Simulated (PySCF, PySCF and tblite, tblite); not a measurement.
**C₆H₁₀FO+: a path driven as rotation about a bond, and NMR exchange**

Aim: the barrier and rate of rotation about a bond in C₆H₁₀FO+ (`C=C[C+](CCF)OC`), and what it does to NMR lines.

Programs: PySCF 2.14.0 with density-fitted response routines of our own, and tblite 0.8.0. All values are computed, except where a source is named. Atoms count from 0 throughout.

## (1) The molecule as given

18 atoms, charge 1, multiplicity 1; geometry from: force field or distance geometry start.

Bonds of the start (Å): C0–C1 1.35, C0–H8 1.09, C0–H9 1.08, C1–C2 1.45, C1–H10 1.08, C2–C3 1.49, C2–O6 1.39, C3–C4 1.53, C3–H11 1.11, C3–H12 1.08, C4–F5 1.37, C4–H13 1.08, C4–H14 1.09, C7–H15 1.09, C7–H16 1.10, C7–H17 1.10, O6–C7 1.43.

## (2) GFN2-xTB relaxation, start minimum

The job: settings as JSON, then the geometry in Å.

```
{"job": {"xc": "GFN2-xTB", "basis": "xTB", "kind": "relax"}, "charge": 1, "multiplicity": 1}
C     -1.556500    -1.764000     1.088100
C     -1.420300    -1.149100    -0.103700
C     -0.257900    -0.402000    -0.528000
C      1.041200    -0.343800     0.196900
C      1.080100     0.744200     1.266600
F      1.148500     1.961700     0.649800
O     -0.313200    -0.027800    -1.864300
C      0.069700     1.333500    -2.062200
H     -2.476200    -2.304900     1.310100
H     -0.810800    -1.749100     1.867000
H     -2.234900    -1.216000    -0.814700
H      1.228500    -1.322800     0.684400
H      1.857300    -0.196700    -0.494600
H      0.204300     0.739500     1.904800
H      1.970200     0.650600     1.885500
H      1.137500     1.466100    -1.916400
H     -0.498000     2.002700    -1.404700
H     -0.178400     1.584300    -3.101400
```

On the command line:

```bash
> OMP_NUM_THREADS=1 python ens_run.py task.json out
```

The driver reads the study from task.json and runs its stages one after another.

Output:

```text
step      E/eV     max force
  0    -713.56020    3.963
  1    -713.85416    1.771
  2    -713.95920    1.547
  3    -714.06435    0.796
  4    -714.10576    0.760
  5    -714.14876    0.795
  6    -714.19168    0.683
  7    -714.22598    0.592
  8    -714.26004    0.564
  9    -714.30020    0.583
 10    -714.33423    0.407
 11    -714.35580    0.290
 12    -714.36758    0.302
 13    -714.37849    0.393
 14    -714.38873    0.365
 15    -714.39584    0.223
 16    -714.40120    0.189
 17    -714.40660    0.192
 18    -714.41372    0.266
 19    -714.42293    0.296
 20    -714.43218    0.220
 21    -714.43887    0.191
 22    -714.44332    0.151
 23    -714.44623    0.136
 24    -714.44830    0.114
 25    -714.45005    0.097
 26    -714.45177    0.083
 27    -714.45301    0.086
 28    -714.45400    0.068
 29    -714.45474    0.059
 30    -714.45547    0.071
 31    -714.45623    0.082
 32    -714.45701    0.086
 33    -714.45790    0.090
 34    -714.45914    0.089
 35    -714.46092    0.139
 36    -714.46298    0.149
 37    -714.46461    0.090
 38    -714.46548    0.073
 39    -714.46607    0.060
 40    -714.46667    0.073
 41    -714.46724    0.070
 42    -714.46780    0.060
 43    -714.46842    0.062
 44    -714.46925    0.082
 45    -714.47039    0.100
 46    -714.47178    0.115
 47    -714.47309    0.091
 48    -714.47415    0.100
 49    -714.47524    0.094
 50    -714.47638    0.093
 51    -714.47740    0.107
 52    -714.47831    0.092
 53    -714.47920    0.078
 54    -714.48005    0.070
 55    -714.48065    0.064
 56    -714.48097    0.055
 57    -714.48121    0.042
 58    -714.48150    0.031
 59    -714.48164    0.034
 60    -714.48178    0.023
 61    -714.48188    0.023
 62    -714.48199    0.025
 63    -714.48207    0.019
 64    -714.48213    0.018
 65    -714.48218    0.018
 66    -714.48227    0.024
 67    -714.48240    0.036
 68    -714.48258    0.036
 69    -714.48276    0.033
 70    -714.48291    0.028
 71    -714.48302    0.024
 72    -714.48314    0.021
 73    -714.48327    0.022
 74    -714.48336    0.016
 75    -714.48340    0.018
 76    -714.48343    0.015
 77    -714.48346    0.013
 78    -714.48350    0.015
 79    -714.48353    0.014
 80    -714.48356    0.013
 81    -714.48360    0.015
 82    -714.48366    0.021
 83    -714.48373    0.023
 84    -714.48380    0.021
 85    -714.48387    0.020
 86    -714.48397    0.024
 87    -714.48412    0.036
 88    -714.48434    0.043
 89    -714.48456    0.031
 90    -714.48471    0.027
 91    -714.48481    0.028
 92    -714.48493    0.039
 93    -714.48508    0.042
 94    -714.48522    0.029
 95    -714.48532    0.021
 96    -714.48539    0.021
 97    -714.48545    0.023
 98    -714.48552    0.022
 99    -714.48558    0.019
100    -714.48562    0.023
101    -714.48568    0.021
102    -714.48579    0.027
103    -714.48587    0.026
104    -714.48596    0.028
105    -714.48605    0.024
106    -714.48617    0.035
107    -714.48636    0.065
108    -714.48664    0.080
109    -714.48720    0.069
110    -714.48779    0.060
111    -714.48810    0.104
112    -714.48877    0.064
113    -714.48990    0.052
114    -714.49063    0.060
115    -714.49119    0.070
116    -714.49180    0.098
117    -714.49243    0.046
118    -714.49270    0.046
119    -714.49297    0.051
120    -714.49324    0.061
121    -714.49358    0.063
122    -714.49389    0.052
123    -714.49418    0.042
124    -714.49440    0.030
125    -714.49452    0.057
126    -714.49468    0.028
127    -714.49481    0.020
128    -714.49492    0.021
129    -714.49499    0.021
130    -714.49506    0.031
131    -714.49514    0.032
132    -714.49523    0.031
133    -714.49534    0.024
134    -714.49542    0.018
135    -714.49545    0.009
136    -714.49547    0.008
137    -714.49548    0.006
138    -714.49549    0.007
139    -714.49549    0.006
140    -714.49549    0.005
141    -714.49550    0.005
142    -714.49550    0.005
143    -714.49550    0.006
144    -714.49551    0.005
145    -714.49551    0.003
146    -714.49551    0.003
147    -714.49551    0.003
148    -714.49552    0.003
```

Relaxing gained 0.935 eV and moved the atoms by 0.45 Å on average (rms).

## (3) Relaxed scan, rotation

The job: settings as JSON, then the geometry in Å.

```
{"job": {"xc": "GFN2-xTB", "basis": "xTB", "coordinate": [["t", [0, 1, 2, 3], 0.25], ["t", [0, 1, 2, 6], 0.25], ["t", [10, 1, 2, 3], 0.25], ["t", [10, 1, 2, 6], 0.25]], "kind": "drive"}, "charge": 1, "multiplicity": 1}
C     -1.410863    -1.927930     1.047401
C     -1.448995    -1.107840    -0.010176
C     -0.351336    -0.308148    -0.496781
C      0.955698    -0.245749     0.207749
C      0.883517     0.786537     1.357709
F      0.573681     2.008333     0.836781
O     -0.622381     0.368535    -1.536984
C      0.262851     1.261242    -2.200414
H     -2.293786    -2.470929     1.343847
H     -0.529658    -2.096492     1.645445
H     -2.363153    -0.998912    -0.580351
H      1.208810    -1.210803     0.643768
H      1.752206     0.059766    -0.473962
H      0.105283     0.536344     2.084208
H      1.857571     0.874916     1.846291
H      1.163034     0.745362    -2.542409
H      0.538515     2.093301    -1.549286
H     -0.289752     1.638786    -3.059750
```

Output:

```text
point  coordinate     E/eV
  0    101.700     -714.47778
  1    116.400     -714.42366
  2    131.200     -714.34326
  3    146.300     -714.25980
  4    161.700     -714.20067
  5    177.100     -714.18720
  6    192.500     -714.22533
  7    207.800     -714.30145
  8    222.700     -714.38725
  9    237.500     -714.45775
 10    252.200     -714.49893
 11    267.100     -714.51763
```

The highest point is number 5, 6.7 kcal/mol above the first.

## (4) Nudged elastic band, leg 1

The job, as its differences from that of step 3:

```diff
@@ -1,2 +1,2 @@
-{"job": {"xc": "GFN2-xTB", "basis": "xTB", "coordinate": [["t", [0, 1, 2, 3], 0.25], ["t", [0, 1, 2, 6], 0.25], ["t", [10, 1, 2, 3], 0.25], ["t", [10, 1, 2, 6], 0.25]], "kind": "drive"}, "charge": 1, "multiplicity": 1}
+{"job": {"xc": "GFN2-xTB", "basis": "xTB", "kind": "neb"}, "charge": 1, "multiplicity": 1}
 C     -1.410863    -1.927930     1.047401
```

Output:

```text
image   E - E0 / eV
  0       0.0000
  1       0.0814
  2       0.2588
  3       0.2990
  4       0.1421
  5       0.0097
  6      -0.0267
```

The highest point is number 3, 6.9 kcal/mol above the first.

## (5) Saddle search, leg 1

The job: settings as JSON, then the geometry in Å.

```
{"job": {"xc": "GFN2-xTB", "basis": "xTB", "kind": "saddle"}, "charge": 1, "multiplicity": 1}
C     -1.965195    -1.407079     1.077176
C     -1.107155    -1.474154     0.075094
C     -0.225323    -0.410031    -0.416543
C      1.162893    -0.374824     0.109150
C      1.182957     0.552704     1.349755
F      0.785483     1.804606     0.980332
O     -0.709973     0.401971    -1.242896
C     -0.003339     1.445598    -1.906961
H     -2.543924    -2.267774     1.364791
H     -2.112627    -0.511222     1.656654
H     -0.971541    -2.395649    -0.485318
H      1.473815    -1.365511     0.437986
H      1.872825     0.018679    -0.622775
H      0.494914     0.205721     2.126166
H      2.200138     0.630074     1.742805
H      0.977476     1.114753    -2.253000
H      0.115231     2.300524    -1.238740
H     -0.626655     1.731615    -2.753675
```

Output:

```text
step      E/eV     max force
  0    -714.19650   0.0498
  1    -714.19350   0.0684
  2    -714.18911   0.1865
  3    -714.19282   0.0402
  4    -714.19132   0.0552
  5    -714.19085   0.0778
  6    -714.19126   0.0152
  7    -714.19130   0.0122
  8    -714.19132   0.0049
  9    -714.19132   0.0014
lowest wavenumbers (cm-1): -147.1 52.8 85.6 114.4 168.4 179.1
```

Point group C1; 1 imaginary mode, 147i cm⁻¹, carried by H10, C0, H9, C1. Steps downhill from it reached both ends.

## (6) Shieldings, start: CAM-B3LYP/pcSseg-1 in chloroform

The job: settings as JSON, then the geometry in Å.

```
{"job": {"kind": "nmr", "xc": "CAM-B3LYP", "basis": "pcSseg-1", "solvent": "chloroform", "pop": false}, "charge": 1, "multiplicity": 1}
C     -1.410863    -1.927930     1.047401
C     -1.448995    -1.107840    -0.010176
C     -0.351336    -0.308148    -0.496781
C      0.955698    -0.245749     0.207749
C      0.883517     0.786537     1.357709
F      0.573681     2.008333     0.836781
O     -0.622381     0.368535    -1.536984
C      0.262851     1.261242    -2.200414
H     -2.293786    -2.470929     1.343847
H     -0.529658    -2.096492     1.645445
H     -2.363153    -0.998912    -0.580351
H      1.208810    -1.210803     0.643768
H      1.752206     0.059766    -0.473962
H      0.105283     0.536344     2.084208
H      1.857571     0.874916     1.846291
H      1.163034     0.745362    -2.542409
H      0.538515     2.093301    -1.549286
H     -0.289752     1.638786    -3.059750
```

Output:

```text
coarse grid: 14888 points
cycle   1  E = -409.0790327823  dE =  1.450e+00  |g| = 7.136e-01  |ddm| = 3.620e+00
cycle   2  E = -409.0463735228  dE =  3.266e-02  |g| = 9.026e-01  |ddm| = 9.645e-01
cycle   3  E = -409.1771465667  dE = -1.308e-01  |g| = 9.404e-02  |ddm| = 5.053e-01
cycle   4  E = -409.1783933075  dE = -1.247e-03  |g| = 5.122e-02  |ddm| = 8.129e-02
cycle   5  E = -409.1788511571  dE = -4.578e-04  |g| = 1.153e-02  |ddm| = 3.708e-02
cycle   6  E = -409.1788734073  dE = -2.225e-05  |g| = 3.473e-03  |ddm| = 9.856e-03
cycle   7  E = -409.1788759279  dE = -2.521e-06  |g| = 6.693e-04  |ddm| = 2.683e-03
final grid: 143784 points
cycle   8  E = -409.2591728163  dE = -3.864e-05  |g| = 5.736e-03  |ddm| = 1.832e-02
cycle   9  E = -409.2591722609  dE =  5.555e-07  |g| = 6.464e-03  |ddm| = 6.879e-03
cycle  10  E = -409.2591792941  dE = -7.033e-06  |g| = 8.774e-04  |ddm| = 3.593e-03
cycle  11  E = -409.2591794230  dE = -1.289e-07  |g| = 2.148e-04  |ddm| = 6.030e-04
cycle  12  E = -409.2591794301  dE = -7.119e-09  |g| = 1.125e-04  |ddm| = 1.803e-04
cycle  13  E = -409.2591794323  dE = -2.118e-09  |g| = 1.488e-05  |ddm| = 6.950e-05
cycle  14  E = -409.2591794323  dE = -5.866e-11  |g| = 4.834e-06  |ddm| = 1.777e-05
converged SCF energy = -409.2591794323

GIAO shielding tensors (ppm)
atom      isotropic    diamagn.    paramagn.     s11        s22        s33       span
  0 C        7.984     256.058    -248.073   -128.734    -20.705    173.392    302.126
  1 C       43.068     255.081    -212.013    -56.849     41.919    144.133    200.982
  2 C      -54.638     259.692    -314.330   -186.394    -75.926     98.406    284.800
  3 C      146.207     255.845    -109.638    116.093    150.058    172.470     56.377
  4 C       91.640     241.916    -150.275     57.363     75.880    141.678     84.316
  5 F      413.198     477.232     -64.034    363.769    391.951    483.875    120.105
  6 O       -1.908     398.393    -400.302   -309.289    -11.895    315.459    624.748
  7 C      119.339     246.517    -127.177     85.769     96.078    176.172     90.403
  8 H       23.450      26.610      -3.160     20.221     23.536     26.595      6.374
  9 H       23.582      31.850      -8.268     18.490     23.691     28.563     10.073
 10 H       24.477      30.299      -5.822     21.988     23.463     27.981      5.993
 11 H       28.032      32.389      -4.356     23.682     27.118     33.298      9.616
 12 H       27.702      32.085      -4.383     24.206     27.898     31.003      6.796
 13 H       26.545      30.107      -3.561     22.452     27.013     30.170      7.719
 14 H       25.998      27.773      -1.775     21.982     25.925     30.088      8.107
 15 H       26.732      28.815      -2.083     23.514     25.275     31.408      7.894
 16 H       26.617      29.854      -3.237     22.048     27.483     30.320      8.272
 17 H       26.327      26.990      -0.663     22.919     25.190     30.872      7.952
```

Wall time 62 s (1 thread of Arm Neoverse N1, shared host); peak memory 1.1 GiB.

Key values: HOMO -11.39 eV, LUMO -3.35 eV.

## (7) Shieldings, saddle of leg 1: CAM-B3LYP/pcSseg-1 in chloroform

The job: settings as JSON, then the geometry in Å.

```
{"job": {"kind": "nmr", "xc": "CAM-B3LYP", "basis": "pcSseg-1", "solvent": "chloroform", "pop": false}, "charge": 1, "multiplicity": 1}
C     -1.876102    -1.392319     1.130483
C     -1.117886    -1.457756     0.049927
C     -0.215867    -0.412984    -0.447310
C      1.150777    -0.319298     0.125679
C      1.109056     0.534342     1.415590
F      0.592434     1.761780     1.118209
O     -0.671230     0.339482    -1.344878
C      0.038709     1.400441    -1.981880
H     -2.507498    -2.217181     1.410965
H     -1.920009    -0.519084     1.759836
H     -1.131867    -2.336520    -0.588693
H      1.508984    -1.309758     0.408920
H      1.848570     0.145191    -0.574477
H      0.473630     0.083475     2.182013
H      2.122529     0.684927     1.796411
H      0.928427     1.026925    -2.492924
H      0.320253     2.166951    -1.257370
H     -0.652909     1.821384    -2.710502
```

Output:

```text
coarse grid: 14888 points
cycle   1  E = -409.0507463294  dE =  1.477e+00  |g| = 7.420e-01  |ddm| = 3.585e+00
cycle   2  E = -409.0081531228  dE =  4.259e-02  |g| = 9.609e-01  |ddm| = 1.060e+00
cycle   3  E = -409.1601778521  dE = -1.520e-01  |g| = 1.127e-01  |ddm| = 5.558e-01
cycle   4  E = -409.1621434134  dE = -1.966e-03  |g| = 5.280e-02  |ddm| = 8.852e-02
cycle   5  E = -409.1626105751  dE = -4.672e-04  |g| = 1.282e-02  |ddm| = 3.695e-02
cycle   6  E = -409.1626360129  dE = -2.544e-05  |g| = 3.700e-03  |ddm| = 1.060e-02
cycle   7  E = -409.1626388579  dE = -2.845e-06  |g| = 6.681e-04  |ddm| = 3.132e-03
final grid: 143784 points
cycle   8  E = -409.2432386778  dE = -3.833e-05  |g| = 5.796e-03  |ddm| = 1.754e-02
cycle   9  E = -409.2432380155  dE =  6.623e-07  |g| = 6.566e-03  |ddm| = 6.771e-03
cycle  10  E = -409.2432453217  dE = -7.306e-06  |g| = 9.012e-04  |ddm| = 3.601e-03
cycle  11  E = -409.2432454576  dE = -1.359e-07  |g| = 2.154e-04  |ddm| = 5.853e-04
cycle  12  E = -409.2432454650  dE = -7.433e-09  |g| = 1.125e-04  |ddm| = 1.830e-04
cycle  13  E = -409.2432454672  dE = -2.208e-09  |g| = 1.513e-05  |ddm| = 7.041e-05
cycle  14  E = -409.2432454673  dE = -5.844e-11  |g| = 4.695e-06  |ddm| = 1.824e-05
converged SCF energy = -409.2432454673

GIAO shielding tensors (ppm)
atom      isotropic    diamagn.    paramagn.     s11        s22        s33       span
  0 C       45.887     254.059    -208.172    -69.469     30.024    177.105    246.574
  1 C       43.490     260.071    -216.581    -61.845     66.888    125.428    187.274
  2 C      -76.495     259.444    -335.939   -229.783   -100.746    101.045    330.828
  3 C      136.701     256.363    -119.662    103.996    147.855    158.252     54.256
  4 C       99.600     241.919    -142.319     59.759     74.516    164.525    104.766
  5 F      414.805     478.595     -63.790    370.456    388.798    485.160    114.704
  6 O      -55.351     399.200    -454.552   -396.068    -97.914    327.930    723.998
  7 C      117.031     247.040    -130.009     80.739     93.684    176.670     95.931
  8 H       25.156      27.052      -1.896     22.931     24.834     27.701      4.770
  9 H       25.421      31.772      -6.352     21.711     24.993     29.559      7.848
 10 H       24.778      28.812      -4.034     23.874     24.618     25.842      1.968
 11 H       28.260      30.988      -2.728     24.119     27.214     33.448      9.329
 12 H       27.498      32.181      -4.683     24.402     27.242     30.849      6.446
 13 H       26.078      29.866      -3.787     23.013     25.880     29.342      6.329
 14 H       25.982      27.306      -1.324     22.139     25.353     30.453      8.314
 15 H       26.581      28.800      -2.218     23.549     24.993     31.202      7.653
 16 H       26.496      30.178      -3.682     22.069     27.292     30.126      8.057
 17 H       26.039      27.203      -1.164     22.925     24.885     30.308      7.383
```

It took 76 s on 1 thread of Arm Neoverse N1, shared host; peak memory 1.1 GiB.

In short: HOMO -11.05 eV, LUMO -2.92 eV.

Orbitals, density, ELF and potential are computed afterwards from the orbital file.

Frontier orbitals at CAM-B3LYP/pcSseg-1, with the share of their density that lies nearest to each atom:

```csv
orbital,energy (eV),lies on
HOMO,-11.05,"C0, C1 about 39 % each"
LUMO,-2.92,C2 52 %; O6 20 %
```

ELF in a plane through or near 6 of the atoms.

Values, 10 rows by 14 columns:
```
0.00 0.00 0.00 0.00 0.00 0.00 0.00 0.00 0.00 0.00 0.00 0.00 0.00 0.00
0.00 0.00 0.00 0.00 0.00 0.00 0.04 0.02 0.00 0.00 0.00 0.00 0.00 0.00
0.00 0.00 0.00 0.00 0.00 0.03 0.89 0.86 0.11 0.05 0.00 0.00 0.00 0.00
0.00 0.00 0.00 0.00 0.00 0.12 0.41 0.17 1.00 0.95 0.00 0.00 0.00 0.00
0.00 0.00 0.00 0.02 0.17 0.03 0.07 0.18 0.13 0.03 0.13 0.01 0.00 0.00
0.00 0.00 0.00 0.12 0.95 0.34 0.24 0.36 0.10 0.59 0.52 0.49 0.02 0.00
0.00 0.00 0.00 0.26 0.53 0.65 0.58 0.20 0.55 0.86 0.88 1.00 0.40 0.00
0.00 0.00 0.00 0.90 0.98 0.03 0.62 0.06 0.28 0.48 0.09 0.11 0.00 0.00
0.00 0.00 0.00 0.00 0.00 0.00 0.00 0.00 0.00 0.00 0.00 0.00 0.00 0.00
0.00 0.00 0.00 0.00 0.00 0.00 0.00 0.00 0.00 0.00 0.00 0.00 0.00 0.00
```
The map spans 12.0 Å across and 10.9 Å up, centred on the molecule. Atoms in the plane (x, y in Å): C0 (2.4, -0.8), C4 (0.0, 1.9), C7 (-2.2, -1.1), H8 (3.4, -1.2), H13 (1.1, 1.9), H17 (-2.6, -2.0).

log10 of the density (e/Å³) in the same plane.

Ten even steps from ' ' (-4.0) to '@' (2.0):
```
                                                        
                                                        
                      ..::::::....                      
                  ..::----==----::....                  
                  ..--==++++++====--::..                
                ..::--==++******++==--::..              
                ::--==++**######**++==--..              
            ....::--==++**********++==--::....          
          ..::----======++++++++========----::..        
        ..::--++++++======++++======++++++==--::..      
        ..::==++****++++++++++++++++******++==--::..    
        ..--==**####****##****++++**##@@##**++==::..    
        ::--==**####**####**++++++**********++==--..    
        ::--==******++******======++++++++++==--::      
        ..::==++++==========----------------::::..      
          ..::------::::::::::::::::::::::....          
              ......                                    
                                                        
                                                        
                                                        
```
The map spans 12.0 Å across and 10.9 Å up, centred on the molecule. Atoms in the plane (x, y in Å): C0 (2.4, -0.8), C4 (0.0, 1.9), C7 (-2.2, -1.1), H8 (3.4, -1.2), H13 (1.1, 1.9), H17 (-2.6, -2.0).

On the surface of density 0.002 e/bohr³ the electrostatic potential runs from 2.42 V near F5 to 6.41 V near C2.

[end of part 1 of 2]
